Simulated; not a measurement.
# Sn2C3: one candidate structure

Where does Sn2C3 go from the start given, A-type sesquioxide type (P-3m1, No. 164)?

Computed with an electronic-structure code (DFT PBE, scalar-relativistic, plane waves, PAW, unless a step's input says otherwise).

### 1 The starting structure

Symmetry: P-3m1, No. 164, trigonal system. Conventional cell: a = 3.775 Å, b = 3.775 Å, c = 5.874 Å, α = 90.00°, β = 90.00°, γ = 120.00°. Sn (site symmetry 3m) has 7 C at 2.27 to 2.61 Å as nearest neighbours. C (site symmetry -3m) is surrounded by 6 Sn at 2.61 Å. C (site symmetry 3m) has 4 Sn at 2.27 to 2.35 Å as nearest neighbours.

As a file:

```cif
data_structure
_symmetry_space_group_name_H-M 'P-3m1'
_symmetry_Int_Tables_number 164
_cell_length_a 3.7753
_cell_length_b 3.7753
_cell_length_c 5.8738
_cell_angle_alpha 90.000
_cell_angle_beta 90.000
_cell_angle_gamma 120.000
_cell_volume 72.50
loop_
_atom_site_label
_atom_site_type_symbol
_atom_site_symmetry_multiplicity
_atom_site_Wyckoff_symbol
_atom_site_fract_x
_atom_site_fract_y
_atom_site_fract_z
_atom_site_occupancy
Sn1 Sn 2 d 0.33333 0.66667 0.24500 1
C1 C 1 a 0.00000 0.00000 0.00000 1
C2 C 2 d 0.33333 0.66667 0.64500 1
```

### 2 Probe: one point at the start

input.yaml reads:

```yaml
crystal:
  lattice:
    - [3.7753125941, 0.0, 0.0]
    - [-1.8876562971, 3.2695166137, 0.0]
    - [0.0, 0.0, 5.8737731477]
  atoms:
    - { symbol: Sn, position: [0.3333333333, 0.6666666667, 0.245] }
    - { symbol: Sn, position: [0.6666666667, 0.3333333333, 0.755] }
    - { symbol: C, position: [0.0, 0.0, 0.0] }
    - { symbol: C, position: [0.3333333333, 0.6666666667, 0.645] }
    - { symbol: C, position: [0.6666666667, 0.3333333333, 0.355] }
basis:
  ecutwfc: 420
kpoints:
  mp_grid: { grid: [6, 6, 4] }
hamiltonian:
  xc: pbe
scf:
  occupations: { method: gaussian, width: 0.1 }
  lower_state_search: "off"
output:
  forces: true
  stress: true
  eigenvalues: true
```

Command:

```sh
$ dft run input.yaml --threads 1 --pin off --max-ram 2560MiB --backend cpu --events-out ev --progress --plain --runs-dir out
```

The program printed, cut to the lines that bear on the results:

```text
[...]
SCF converged after 7 iterations
Free energy (F): -12790.635202 eV
[...]
E sigma→0 (E₀):  -12790.627474 eV
Entropy (-TS):   -0.015455 eV (-3.091 meV/atom)
Fermi energy:    10.621103 eV
[...]
--- Forces (eV/Å), atoms counted from 1 ---
  atom   1  Sn     0.00000000     0.00000000    -0.21587549
  atom   2  Sn    -0.00000000    -0.00000000     0.21587549
  atom   3  C     -0.00000000     0.00000000     0.00000000
  atom   4  C      0.00000000    -0.00000000     0.42934952
  atom   5  C     -0.00000000     0.00000000    -0.42934952
[...]
--- Stress (GPa, compression-positive) ---
       -5.528757      -0.000000       0.000000
       -0.000000      -5.528757      -0.000000
        0.000000      -0.000000       4.981871
  P = ⅓ Tr σ = -2.0252 GPa (-20.252 kbar)
--- Band table (eV; the first three rows and the last of 24) ---
  k-point 0: bands = ["-10.6698", "-10.6335", "-10.6007", "-10.6007", "-10.5876", "-10.5876", "-10.5503", "-10.5503", "-10.5127", "-10.5127", "-3.4937", "0.1224", "0.4571", "6.6800", "8.2497", "8.5006", "8.5006", "9.8688", "9.8688", "10.4080", "10.4080", "11.0561", "11.9755", "14.0749", "15.8055"]
[...]
```

It took 2.5 s on 1 thread of Intel Xeon at 2.70GHz, shared host; peak memory 0.36 GiB.

The probe gives pressure -2.0 GPa, largest force 0.43 eV/Å, gap on this mesh none (metal). With stress or forces this large, a rough relaxation on a coarse mesh goes ahead of the careful one.

[end of part 1 of 3]
